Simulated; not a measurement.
**BaCu: from a guess to a relaxed structure**

Where does this trial cell of BaCu go when cell and atoms are let free?

Program: an electronic-structure code. Level of theory: DFT PBE, scalar-relativistic, plane waves, PAW. These are calculated values, not measurements.

### 1 The structure to begin with

Symmetry: P4/mmm, No. 123, tetragonal system. Conventional cell: a = 4.324 Å, b = 4.324 Å, c = 14.000 Å, α = 90.00°, β = 90.00°, γ = 90.00°. Ba (site symmetry 4/mmm) is surrounded by 4 Cu at 3.06 Å. Around Cu (site symmetry 4/mmm) lie 4 Ba at 3.06 Å.

As a file:

```
Ba Cu
1.0
     4.32435    0.00000    0.00000
     0.00000    4.32435    0.00000
     0.00000    0.00000   14.00000
Ba Cu
1 1
Direct
  0.50000 0.50000 0.50000
  0.00000 0.00000 0.50000
```

The cell is invented: random sheet by layer group and Wyckoff sites. Lengths come from tabulated atomic sizes and are only a guess.

It is a sheet, periodic along a and b, with vacuum along c; volumes and pressures of the box carry no meaning, and space groups named for it are those of the box.

### 2 Probe: one point on a coarse mesh

input.yaml reads:

```yaml
crystal:
  lattice:
    - [4.324346, 0.0, 0.0]
    - [0.0, 4.324346, 0.0]
    - [0.0, 0.0, 14.0]
  atoms:
    - { symbol: Ba, position: [0.5, 0.5, 0.5] }
    - { symbol: Cu, position: [0.0, 0.0, 0.5] }
  periodic: [true, true, false]
basis:
  ecutwfc: 420
kpoints:
  mp_grid: { grid: [4, 4, 1] }
hamiltonian:
  xc: pbe
scf:
  occupations: { method: gaussian, width: 0.1 }
  lower_state_search: "off"
output:
  forces: true
  stress: true
  eigenvalues: true
```

On the command line:

```
> dft run input.yaml --threads 1 --pin off --max-ram 2048MiB --backend cpu --events-out ev --progress --plain --runs-dir out
```

The program printed, cut to the lines that bear on the results:

```text
Warning: crystal.periodic: the lattice vector that does not repeat stood 0.000° off the slab's normal, 14.000 Å along it as the deck builds it. The run solves the slab on a vector along the normal, 23.800 Å long, with every atom where it was (on the deck's vector they left 14.00 Å outside [...]
Warning: RAYON_NUM_THREADS=1 ignored (pool sized by the plan → 1); use --threads N
[...]
Pseudopotentials: kind: paw
Pseudopotential: Ba, paw, valence charge 10, recommended cutoff 420 eV (normal), Ba.paw
Pseudopotential: Cu, paw, valence charge 19, recommended cutoff 420 eV (normal), Cu.paw
Functional definition: PBE
[...]
Crystal: 2 atoms, lattice volume = 445.059 Å³
Basis set: ecut = 420 eV, 8695 PW (Γ), exchange–correlation on 60×60×320 points (8 copies of the dense FFT grid, shifted against one another)
Bands: 19, of which v1, the nominal top of the filled ones, is band 15 counted from 1 (14 counted from 0)
Symmetry: 16 space group operations
Space group: P4/mmm (ITA 123), of the structure as read, at distance tolerance 7.6e-5 Å
k-points: 6 of 16
[...]
SCF iter   1: F=—  HF=-12573.399027 eV  |F-HF|=—  |Δ(HF+E_count)|=         —  Δρ=1.83e-3  dr2=6.20e-2  ethr=1.77e-3  ⟨swp⟩=15.2  Hψ=1105  notcnv=0
[...]
SCF iter  10: F=-12573.391302 eV  HF=-12573.391302 eV  |F-HF|=1.42e-9  |Δ(HF+E_count)|=   3.08e-8  Δρ=9.16e-7  dr2=5.91e-9  ethr=3.45e-10  ⟨swp⟩=9.2  Hψ=734  notcnv=0
[...]
SCF converged after 10 iterations
Free energy (F): -12573.391302 eV
[...]
E sigma→0 (E₀):  -12573.377374 eV
Entropy (-TS):   -0.027856 eV (-13.928 meV/atom)
Fermi energy:    -2.659576 eV
[...]
--- Forces (eV/Å), atoms counted from 1 ---
  atom   1  Ba     0.00000000     0.00000000     0.00000000
  atom   2  Cu     0.00000000    -0.00000000     0.00000000
[...]
--- 2D stress c σ (N/m, compression-positive) ---
        0.908234       0.000000       0.000000
        0.000000       0.908234       0.000000
        0.000000       0.000000       0.000000
  P = ½ c Tr σ = 0.9082 N/m
--- Band table (eV; the first three rows and the last of 6) ---
  k-point 0: bands = ["-115.5561", "-73.0121", "-73.0121", "-72.7969", "-31.7146", "-17.0206", "-16.7799", "-16.7799", "-6.8314", "-6.2940", "-6.1463", "-5.6874", "-5.6874", "-5.5591", "-2.4910", "-1.8814 (-1.8815°)", "-1.7562 (-1.7562°)", "-0.0869", "0.0424"]
[...]
  ° read free of the cell's end (the report's vacuum.weakly_bound_levels)
```

Wall time 4.1 s (1 thread of AMD EPYC 7R13 (Zen 3), shared host); peak memory 0.58 GiB.

Read-out: largest force 0.00 eV/Å, gap on this mesh none (metal). A guess like this is first relaxed loosely on the coarse mesh.

### 3 Coarse relaxation

input.yaml: that of step 2 with these lines changed.

```diff
@@ -22 +22,6 @@
   eigenvalues: true
+relax:
+  adjacent_minimum: "off"
+  f_tol: 0.04
+  max_steps: 70
+  cell: { stress_2d_tol: 0.16 }
```

On the command line:

```
> dft run input.yaml --threads 1 --pin off --max-ram 2048MiB --backend cpu --events-out ev --progress --plain --runs-dir out
```

The program printed:

```text
Warning: crystal.periodic: the lattice vector that does not repeat stood 0.000° off the slab's normal, 14.000 Å along it as the deck builds it. The run solves the slab on a vector along the normal, 23.800 Å long, with every atom where it was (on the deck's vector they left 14.00 Å outside them, and the widest stretch free of ions among them is 0.00 Å). A fractional position that the run reports is one of the run's cell, which starts as this one, and not of the deck's: it goes into a deck with that cell's vectors. The slab on that cell runs as it stands in a deck that lists each atom with its symbol and moment, types crystal.periodic and leaves out crystal.checkpoint, crystal.saddle_side, crystal.structure_sha256, crystal.space_group, crystal.setting, crystal.reduce_to_primitive, crystal.supercell, crystal.defects and each atom's wyckoff. Where those keys changed the vectors of the plane, lay the indices of each lattice_plane and lattice_line anew on these rows. Along the normal they count this vector already. An outside_sphere can name other atoms there (type this run's as sites). In the order of the run's atom list the slab is: crystal.lattice: [[4.324346, 0.0, 0.0], [0.0, 4.324346, 0.0], [0.0, 0.0, 23.8]]; position: [0.5, 0.5, 0.29411764705882354]; position: [0.0, 0.0, 0.29411764705882354];
Warning: RAYON_NUM_THREADS=1 ignored (pool sized by the plan → 1); use --threads N
crystal.periodic: the lattice vector that does not repeat stood 0.000° off the slab's normal, 14.000 Å along it as the deck builds it. The run solves the slab on a vector along the normal, 23.800 Å long, with every atom where it was (on the deck's vector they left 14.00 Å outside them, and the widest stretch free of ions among them is 0.00 Å). A fractional position that the run reports is one of the run's cell, which starts as this one, and not of the deck's: it goes into a deck with that cell's vectors. The slab on that cell runs as it stands in a deck that lists each atom with its symbol and moment, types crystal.periodic and leaves out crystal.checkpoint, crystal.saddle_side, crystal.structure_sha256, crystal.space_group, crystal.setting, crystal.reduce_to_primitive, crystal.supercell, crystal.defects and each atom's wyckoff. Where those keys changed the vectors of the plane, lay the indices of each lattice_plane and lattice_line anew on these rows. Along the normal they count this vector already. An outside_sphere can name other atoms there (type this run's as sites). In the order of the run's atom list the slab is: crystal.lattice: [[4.324346, 0.0, 0.0], [0.0, 4.324346, 0.0], [0.0, 0.0, 23.8]]; position: [0.5, 0.5, 0.29411764705882354]; position: [0.0, 0.0, 0.29411764705882354];
Engine: dft, x86_64-unknown-linux-gnu
[... 4 set-up lines as earlier in the session ...]
  parameter kappa = 0.804
  parameter beta = 0.06672455060314922
  exchange = pbe_x(kappa = kappa, mu = beta*pi^2/3)
  correlation = pbe_c(beta = beta)
Crystal: 2 atoms, lattice volume = 445.059 Å³
Basis set: ecut = 420 eV, 8695 PW (Γ), exchange–correlation on 60×60×320 points (8 copies of the dense FFT grid, shifted against one another)
Bands: 19, of which v1, the nominal top of the filled ones, is band 15 counted from 1 (14 counted from 0)
[... 2 set-up lines as earlier in the session ...]
k-points: 6 of 16
Non-local potential: Ba, projectors of the file, l = 0: 3, l = 1: 2, l = 2: 2, l = 3: 2
Non-local potential: Cu, projectors of the file, l = 0: 3, l = 1: 2, l = 2: 3, l = 3: 1
PAW form: soft (Blöchl's): semilocal exchange-correlation on the pseudo side does not see the compensation charge
PAW one-centre angular grid: Ba, 194 points (default); XC on 64 Gauss nodes
PAW one-centre angular grid: Cu, 590 points (default); XC on 64 Gauss nodes
Initial density: superposition of atomic densities (neutral atoms: chi_scale 0, normalization atom), corrected by the library's trained network
Initial wavefunctions: pseudopotential atomic-orbital guess
Functional: x = pbe(κ = 0.804, μ = 0.2195149727645171), c = pbe(β = 0.06672455060314922)
SCF iter   1: F=—  HF=-12573.399027 eV  |F-HF|=—  |Δ(HF+E_count)|=         —  Δρ=1.83e-3  dr2=6.20e-2  ethr=1.77e-3  ⟨swp⟩=15.2  Hψ=1105  notcnv=0
preconditioner: auto → LDOS  [insulator: Δε(μ)=0.151 eV  Ē_g=7.667 eV  σ=0.100 eV  W_gap=0.71  n_scr=40 (ndim 8)  ℏωp=7.7 eV  f_vac=0.779  D(μ)=4.09/eV (n_scr^D=8)  ε∞_Penn≈2.0  β→1.0]
SCF iter   2: F=—  HF=-12573.396064 eV  |F-HF|=—  |Δ(HF+E_count)|=   2.96e-3  Δρ=3.30e-3  dr2=3.71e-2  ethr=2.14e-4  ⟨swp⟩=2.8  Hψ=276  notcnv=0  defer=1
SCF iter   3: F=—  HF=-12573.403059 eV  |F-HF|=—  |Δ(HF+E_count)|=   6.99e-3  Δρ=4.84e-3  dr2=7.39e-2  ethr=1.28e-4  ⟨swp⟩=2.3  Hψ=212  notcnv=0  defer=1
SCF iter   4: F=—  HF=-12573.391162 eV  |F-HF|=—  |Δ(HF+E_count)|=   1.19e-2  Δρ=3.86e-4  dr2=1.97e-3  ethr=1.28e-4  ⟨swp⟩=2.5  Hψ=233  notcnv=0  defer=1
SCF iter   5: F=—  HF=-12573.391200 eV  |F-HF|=—  |Δ(HF+E_count)|=   3.80e-5  Δρ=1.37e-4  dr2=1.21e-4  ethr=6.78e-6  ⟨swp⟩=2.8  Hψ=232  notcnv=0  defer=1
SCF iter   6: F=—  HF=-12573.391338 eV  |F-HF|=—  |Δ(HF+E_count)|=   1.38e-4  Δρ=6.04e-5  dr2=1.48e-5  ethr=4.19e-7  ⟨swp⟩=3.0  Hψ=212  notcnv=0  defer=1
SCF iter   7: F=—  HF=-12573.391301 eV  |F-HF|=—  |Δ(HF+E_count)|=   3.68e-5  Δρ=3.04e-5  dr2=5.54e-6  ethr=5.10e-8  ⟨swp⟩=2.8  Hψ=205  notcnv=0  defer=1
SCF iter   8: F=—  HF=-12573.391302 eV  |F-HF|=—  |Δ(HF+E_count)|=   6.78e-7  Δρ=7.54e-6  dr2=5.68e-7  ethr=1.91e-8  ⟨swp⟩=2.7  Hψ=191  notcnv=0  defer=1
SCF iter   9: F=—  HF=-12573.391302 eV  |F-HF|=—  |Δ(HF+E_count)|=   3.10e-7  Δρ=7.71e-6  dr2=2.90e-7  ethr=1.96e-9  ⟨swp⟩=2.5  Hψ=187  notcnv=0  defer=1
SCF iter  10: F=-12573.391302 eV  HF=-12573.391302 eV  |F-HF|=1.42e-9  |Δ(HF+E_count)|=   3.08e-8  Δρ=9.16e-7  dr2=5.91e-9  ethr=3.45e-10  ⟨swp⟩=9.2  Hψ=734  notcnv=0
SCF 1 converged in 10 iterations: F = -12573.391302 eV  dr2 = 5.91e-9
relax step   1: F+E_penalty+E_count = -12573.39130215 eV  Δ(F+E_penalty+E_count) = +0.000e0 eV  max|allowed force component| = 1.972e-31 eV/Å  Δτ_max = 0.0000 Å  P = +0.908 N/m  Ω = 445.059 Å³  fix = [c, alpha, beta]  reactions: c +0.000 N/m  (10 SCF iters, dr2 threshold 1.00e-7 eV, accepted)
Crystal: 2 atoms, lattice volume = 455.316 Å³
Basis set: ecut = 420 eV, 8959 PW (Γ), exchange–correlation on 60×60×320 points (8 copies of the dense FFT grid, shifted against one another)
Initial density: handed on by an earlier stage of this run
Initial wavefunctions: those handed on with the density
iter 1 solved again at ethr=3.49e-5 eV; its pass at ethr=3.10e-3 eV (dr2=1.01e-2 eV) is discarded
SCF iter   1: F=—  HF=-12573.413795 eV  |F-HF|=—  |Δ(HF+E_count)|=         —  Δρ=1.66e-3  dr2=1.03e-2  ethr=3.49e-5  ⟨swp⟩=2.3  Hψ=821  notcnv=0
preconditioner: auto → LDOS  [metal: Δε(μ)=0.010 eV  Ē_g=7.720 eV  σ=0.100 eV  W_gap=0.05  n_scr=40 (ndim 8)  ℏωp=7.6 eV  f_vac=0.778  D(μ)=5.93/eV (n_scr^D=30)  β→1.0]
SCF iter   2: F=—  HF=-12573.444144 eV  |F-HF|=—  |Δ(HF+E_count)|=   3.03e-2  Δρ=7.87e-3  dr2=1.97e-1  ethr=3.49e-5  ⟨swp⟩=2.8  Hψ=242  notcnv=0  recentre
SCF iter   3: F=—  HF=-12573.412446 eV  |F-HF|=—  |Δ(HF+E_count)|=   3.17e-2  Δρ=5.92e-4  dr2=1.29e-3  ethr=3.49e-5  ⟨swp⟩=3.2  Hψ=293  notcnv=0
SCF iter   4: F=—  HF=-12573.412266 eV  |F-HF|=—  |Δ(HF+E_count)|=   1.79e-4  Δρ=1.27e-4  dr2=6.68e-5  ethr=4.43e-6  ⟨swp⟩=3.0  Hψ=177  notcnv=0
SCF iter   5: F=—  HF=-12573.412232 eV  |F-HF|=—  |Δ(HF+E_count)|=   3.40e-5  Δρ=1.88e-5  dr2=3.75e-6  ethr=2.30e-7  ⟨swp⟩=2.7  Hψ=217  notcnv=0
SCF iter   6: F=—  HF=-12573.412232 eV  |F-HF|=—  |Δ(HF+E_count)|=   7.18e-8  Δρ=1.20e-5  dr2=1.60e-6  ethr=1.29e-8  ⟨swp⟩=2.5  Hψ=167  notcnv=0
SCF iter   7: F=—  HF=-12573.412233 eV  |F-HF|=—  |Δ(HF+E_count)|=   5.72e-7  Δρ=1.21e-5  dr2=4.16e-7  ethr=5.50e-9  ⟨swp⟩=2.0  Hψ=183  notcnv=0
iter 8 did not close the SCF: its close was put off until two iterations running show no level that it waits for move by more than its bar (scf_convergence_deferred on its scf_iter line)
SCF iter   8: F=-12573.412233 eV  HF=-12573.412233 eV  |F-HF|=7.44e-8  |Δ(HF+E_count)|=   1.84e-7  Δρ=4.29e-6  dr2=9.41e-8  ethr=6.90e-10  ⟨swp⟩=9.5  Hψ=661  notcnv=0
iter 9 did not close the SCF: its close was put off until two iterations running show no level that it waits for move by more than its bar (scf_convergence_deferred on its scf_iter line)
SCF iter   9: F=-12573.412233 eV  HF=-12573.412233 eV  |F-HF|=5.75e-9  |Δ(HF+E_count)|=   6.73e-9  Δρ=1.09e-6  dr2=9.81e-9  ethr=3.24e-10  ⟨swp⟩=3.2  Hψ=442  notcnv=0
SCF iter  10: F=-12573.412233 eV  HF=-12573.412233 eV  |F-HF|=2.84e-10  |Δ(HF+E_count)|=  5.37e-10  Δρ=3.44e-7  dr2=9.35e-10  ethr=3.38e-11  ⟨swp⟩=2.7  Hψ=391  notcnv=0
SCF 2 converged in 10 iterations: F = -12573.412233 eV  dr2 = 9.35e-10
relax step   2: F+E_penalty+E_count = -12573.41223294 eV  Δ(F+E_penalty+E_count) = -2.093e-2 eV  max|allowed force component| = 1.578e-30 eV/Å  Δτ_max = 0.0000 Å  P = +0.662 N/m  Ω = 455.316 Å³  energy of the carried Pulay correction = -1.392e-4 eV  fix = [c, alpha, beta]  reactions: c +0.000 N/m  (10 SCF iters, dr2 threshold 2.00e-7 eV, accepted)
Crystal: 2 atoms, lattice volume = 484.758 Å³
Basis set: ecut = 420 eV, 9511 PW (Γ), exchange–correlation on 60×60×320 points (8 copies of the dense FFT grid, shifted against one another)
iter 1 solved again at ethr=2.47e-4 eV; its pass at ethr=3.10e-3 eV (dr2=7.16e-2 eV) is discarded
SCF iter   1: F=—  HF=-12573.449350 eV  |F-HF|=—  |Δ(HF+E_count)|=         —  Δρ=4.35e-3  dr2=7.32e-2  ethr=2.47e-4  ⟨swp⟩=2.0  Hψ=887  notcnv=0
preconditioner: auto → LDOS  [insulator: Δε(μ)=0.115 eV  Ē_g=7.630 eV  σ=0.100 eV  W_gap=0.58  n_scr=40 (ndim 8)  ℏωp=7.4 eV  f_vac=0.780  D(μ)=4.40/eV (n_scr^D=8)  ε∞_Penn≈1.9  β→1.0]
SCF iter   2: F=—  HF=-12573.695619 eV  |F-HF|=—  |Δ(HF+E_count)|=   2.46e-1  Δρ=2.34e-2  dr2=1.91e0  ethr=2.47e-4  ⟨swp⟩=3.5  Hψ=296  notcnv=0  recentre
SCF iter   3: F=—  HF=-12573.440333 eV  |F-HF|=—  |Δ(HF+E_count)|=   2.55e-1  Δρ=1.79e-3  dr2=1.23e-2  ethr=2.47e-4  ⟨swp⟩=3.5  Hψ=356  notcnv=0
SCF iter   4: F=—  HF=-12573.438341 eV  |F-HF|=—  |Δ(HF+E_count)|=   1.99e-3  Δρ=3.26e-4  dr2=3.53e-4  ethr=4.24e-5  ⟨swp⟩=2.3  Hψ=231  notcnv=0
SCF iter   5: F=—  HF=-12573.438405 eV  |F-HF|=—  |Δ(HF+E_count)|=   6.33e-5  Δρ=9.41e-5  dr2=5.39e-5  ethr=1.22e-6  ⟨swp⟩=3.0  Hψ=232  notcnv=0
SCF iter   6: F=—  HF=-12573.438344 eV  |F-HF|=—  |Δ(HF+E_count)|=   6.04e-5  Δρ=4.75e-5  dr2=7.16e-6  ethr=1.86e-7  ⟨swp⟩=2.5  Hψ=190  notcnv=0
SCF iter   7: F=—  HF=-12573.438343 eV  |F-HF|=—  |Δ(HF+E_count)|=   7.90e-7  Δρ=1.04e-5  dr2=1.70e-6  ethr=2.47e-8  ⟨swp⟩=2.7  Hψ=205  notcnv=0
SCF iter   8: F=—  HF=-12573.438344 eV  |F-HF|=—  |Δ(HF+E_count)|=   2.01e-7  Δρ=1.43e-5  dr2=8.27e-7  ethr=5.87e-9  ⟨swp⟩=2.7  Hψ=214  notcnv=0
SCF iter   9: F=-12573.438343 eV  HF=-12573.438344 eV  |F-HF|=8.69e-8  |Δ(HF+E_count)|=   2.33e-8  Δρ=4.94e-6  dr2=1.13e-7  ethr=6.90e-10  ⟨swp⟩=8.2  Hψ=768  notcnv=0
SCF 3 converged in 9 iterations: F = -12573.438343 eV  dr2 = 1.13e-7
relax step   3: F+E_penalty+E_count = -12573.43834349 eV  Δ(F+E_penalty+E_count) = -2.611e-2 eV  max|allowed force component| = 6.705e-30 eV/Å  Δτ_max = 0.0000 Å  P = +0.039 N/m  Ω = 484.758 Å³  energy of the carried Pulay correction = -5.217e-4 eV  fix = [c, alpha, beta]  reactions: c +0.000 N/m  (9 SCF iters, dr2 threshold 2.00e-7 eV, accepted)
Basis set: ecut = 420 eV, 9511 PW (Γ), exchange–correlation on 64×64×320 points (8 copies of the dense FFT grid, shifted against one another)
Initial wavefunctions: pseudopotential atomic-orbital guess (no wavefunctions were taken with the density)
iter 1 solved again at ethr=1.30e-5 eV; its pass at ethr=3.10e-3 eV (dr2=3.76e-3 eV) is discarded
SCF iter   1: F=—  HF=-12573.420312 eV  |F-HF|=—  |Δ(HF+E_count)|=         —  Δρ=3.20e-4  dr2=6.59e-4  ethr=1.30e-5  ⟨swp⟩=3.5  Hψ=1306  notcnv=0
preconditioner: auto → LDOS  [metal: Δε(μ)=0.080 eV  Ē_g=7.542 eV  σ=0.100 eV  W_gap=0.43  n_scr=40 (ndim 8)  ℏωp=7.4 eV  f_vac=0.779  D(μ)=5.21/eV (n_scr^D=14)  β→1.0]
SCF iter   2: F=—  HF=-12573.438799 eV  |F-HF|=—  |Δ(HF+E_count)|=   1.85e-2  Δρ=1.20e-4  dr2=2.90e-4  ethr=2.27e-6  ⟨swp⟩=2.7  Hψ=200  notcnv=0
SCF iter   3: F=—  HF=-12573.438420 eV  |F-HF|=—  |Δ(HF+E_count)|=   3.80e-4  Δρ=1.27e-4  dr2=1.01e-4  ethr=9.98e-7  ⟨swp⟩=2.2  Hψ=147  notcnv=0
SCF iter   4: F=—  HF=-12573.437882 eV  |F-HF|=—  |Δ(HF+E_count)|=   5.38e-4  Δρ=8.22e-5  dr2=6.20e-5  ethr=3.49e-7  ⟨swp⟩=2.8  Hψ=211  notcnv=0
SCF iter   5: F=—  HF=-12573.437810 eV  |F-HF|=—  |Δ(HF+E_count)|=   7.18e-5  Δρ=4.63e-5  dr2=1.44e-5  ethr=2.14e-7  ⟨swp⟩=2.0  Hψ=152  notcnv=0
SCF iter   6: F=—  HF=-12573.438687 eV  |F-HF|=—  |Δ(HF+E_count)|=   8.77e-4  Δρ=1.92e-5  dr2=5.62e-6  ethr=4.97e-8  ⟨swp⟩=2.7  Hψ=184  notcnv=0
SCF iter   7: F=—  HF=-12573.438801 eV  |F-HF|=—  |Δ(HF+E_count)|=   1.14e-4  Δρ=7.92e-6  dr2=1.34e-6  ethr=1.94e-8  ⟨swp⟩=2.3  Hψ=160  notcnv=0
SCF iter   8: F=—  HF=-12573.438837 eV  |F-HF|=—  |Δ(HF+E_count)|=   3.61e-5  Δρ=2.41e-6  dr2=2.45e-7  ethr=4.62e-9  ⟨swp⟩=3.0  Hψ=176  notcnv=0
SCF iter   9: F=—  HF=-12573.438837 eV  |F-HF|=—  |Δ(HF+E_count)|=   1.95e-7  Δρ=5.82e-7  dr2=6.11e-9  ethr=8.44e-10  ⟨swp⟩=2.3  Hψ=185  notcnv=0
SCF iter  10: F=-12573.438837 eV  HF=-12573.438837 eV  |F-HF|=1.01e-9  |Δ(HF+E_count)|=   3.03e-9  Δρ=1.24e-7  dr2=8.35e-11  ethr=1.00e-12  ⟨swp⟩=10.5  Hψ=957  notcnv=0
SCF 4 converged in 10 iterations: F = -12573.438837 eV  dr2 = 8.35e-11
relax step   4: F+E_penalty+E_count = -12573.43883651 eV  Δ(F+E_penalty+E_count) = -4.930e-4 eV  max|allowed force component| = 1.331e-29 eV/Å  Δτ_max = 0.0000 Å  P = +0.042 N/m  Ω = 484.758 Å³  fix = [c, alpha, beta]  reactions: c +0.000 N/m  stress off target by 4.18e-2 N/m on what of the cell is left free  SCF on the basis re-selected at this cell (its energy is not comparable with the rows above)  (10 SCF iters)
basis re-selected at this cell: Δ(F+E_penalty+E_count) = -4.930e-4 eV, ΔP = +0.003 N/m vs the last step (what re-selecting the basis moved, of the pressure what is left beyond the Pulay correction that the steps carried, after the strain that the cell walked since its last selection, with what the two solves' SCF thresholds leave and, on support functions, any second-order correction that the steps lacked; it is no measure of the basis error at this ecutwfc). The dense FFT grid was sized anew with the basis: this SCF ran on 32×32×160 points, the steps before it on 30×30×160, so part of this shift can come from that change (see relax.cell in the input reference). This SCF's stress stands 4.18e-2 N/m from its target on what of the cell is left free (relax.cell.stress_2d_tol is 1.60e-1 N/m) and its largest allowed force component is 1.33e-29 eV/Å (relax.f_tol is 4.00e-2 eV/Å): within both
SCF converged after 10 iterations
Free energy (F): -12573.438837 eV
Harris-Foulkes:  -12573.438837 eV  (|F-HF|=1.01e-9)
Internal energy: -12573.415131 eV  (E = F + TS)
E sigma→0 (E₀):  -12573.426984 eV
Entropy (-TS):   -0.023706 eV (-11.853 meV/atom)
Fermi energy:    -2.399131 eV
--- Per-component energies (eV) ---
  E_band       = -892.788848
  E_kinetic    = 467.874369
  E_local      = -26152.325906  (includes V_loc(G=0)·N_el)
  E_nonlocal   = 450.475933
  E_hartree    = 12541.593853
  E_xc         = -254.285628
  E_vxc        = -246.545285  (∫ρ·V_xc dr)
  E_paw        = -6892.854906  (= ΣΔE_a)
  E_vpaw       = -495.456466  (= ΣTr[D̂ρ^β])
  E_aug_tail   = 0.000278  (compensation charges beyond the density's cutoff)
  E_ewald      = 7266.106877
  E_smearing   = -0.023706  (= −TS)
  E_closure    = 0.000000  (closes the sum)
  Σ components = -12573.438837   (vs F -12573.438837, Δ=0.00e0)
--- Forces (eV/Å), atoms counted from 1 ---
  atom   1  Ba     0.00000000     0.00000000     0.00000000
  atom   2  Cu     0.00000000     0.00000000     0.00000000
  max |Σ_I F_I| component: 2.70e-29 eV/Å
--- 2D stress c σ (N/m, compression-positive) ---
        0.041809       0.000000       0.000000
        0.000000       0.041809       0.000000
        0.000000       0.000000       0.000000
  P = ½ c Tr σ = 0.0418 N/m
--- Band table (eV; the first three rows and the last of 6) ---
  k-point 0: bands = ["-114.9617", "-72.4006", "-72.4006", "-72.2453", "-31.5689", "-16.9067", "-16.6149", "-16.6149", "-6.3105", "-5.5732", "-5.4663", "-5.1128", "-5.1128", "-5.0271", "-2.2341", "-1.6628 (-1.6629°)", "-1.4667 (-1.4667°)", "0.0040", "0.0995"]
  k-point 1: bands = ["-114.9617", "-72.4006", "-72.4006", "-72.2453", "-31.5623", "-16.8950", "-16.7548", "-16.6079", "-5.6383", "-5.4243", "-5.3429", "-5.1216", "-5.1016", "-4.9977", "-2.3513", "-1.9817", "-1.3627 (-1.3627°)", "-0.7687", "-0.1556"]
  k-point 2: bands = ["-114.9617", "-72.4006", "-72.4006", "-72.2453", "-31.5556", "-16.8879", "-16.8831", "-16.6010", "-5.2747", "-5.1929", "-5.1291", "-5.0904", "-5.0261", "-4.2803", "-3.5009", "-2.5438", "-1.6162", "-0.9134", "0.1957"]
  k-point 5: bands = ["-114.9617", "-72.4006", "-72.4006", "-72.2453", "-31.5440", "-16.8595", "-16.8287", "-16.8287", "-5.4882", "-5.3592", "-5.2095", "-5.2095", "-5.1765", "-4.8724", "-1.0862", "-1.0862", "-0.8246", "-0.8246", "-0.3624"]
  ° read free of the cell's end (the report's vacuum.weakly_bound_levels)
--- Relaxed structure (3 steps of the walk, 3 accepted, 1 SCFs on fresh bases) ---
  F+E_penalty+E_count = -12573.43883651 eV   max|allowed force component| = 1.331e-29 eV/Å   (the final SCF, on the basis selected at the relaxed cell)
  cell:  # Å, volume = 484.7579 Å³
    - [4.513089935170472, 0.0, 0.0]
    - [0.0, 4.513089935170472, 0.0]
    - [0.0, 0.0, 23.8]
  atoms:
    - { symbol: Ba, position: [0.5, 0.5, 0.2941176470588235] }
    - { symbol: Cu, position: [2.4356120863981962e-36, 3.4794458379142394e-37, 0.2941176470588235] }
```

It took 18 s on 1 thread of AMD EPYC 7R13 (Zen 3), shared host; peak memory 0.63 GiB.

Step by step:

```
step  energy from step 1 (eV/cell)  largest force component (eV/Å)  area (Å²)
   1                        0.0000                          0.0000     18.700
   2                       -0.0209                          0.0000     19.131
   3                       -0.0470                          0.0000     20.368
   4                       -0.0475                          0.0000     20.368
```

Step 1 is the start. The plane-wave basis is chosen anew at step 4, where the geometry repeats and the energy can jump. The program itself set the box along c to 23.8 Å, to cut off the images.

```csv
,before,after
a (Å),4.324,4.513
b (Å),4.324,4.513
γ (°),90.0,90.0
area (Å²/atom),9.35,10.18
thickness between outermost nuclei (Å),0.00,0.00
shortest distance (Å),3.058,3.191
layer group,p4/mmm (No. 61),p4/mmm (No. 61)
```

(Part 1 of 2 ends here.)
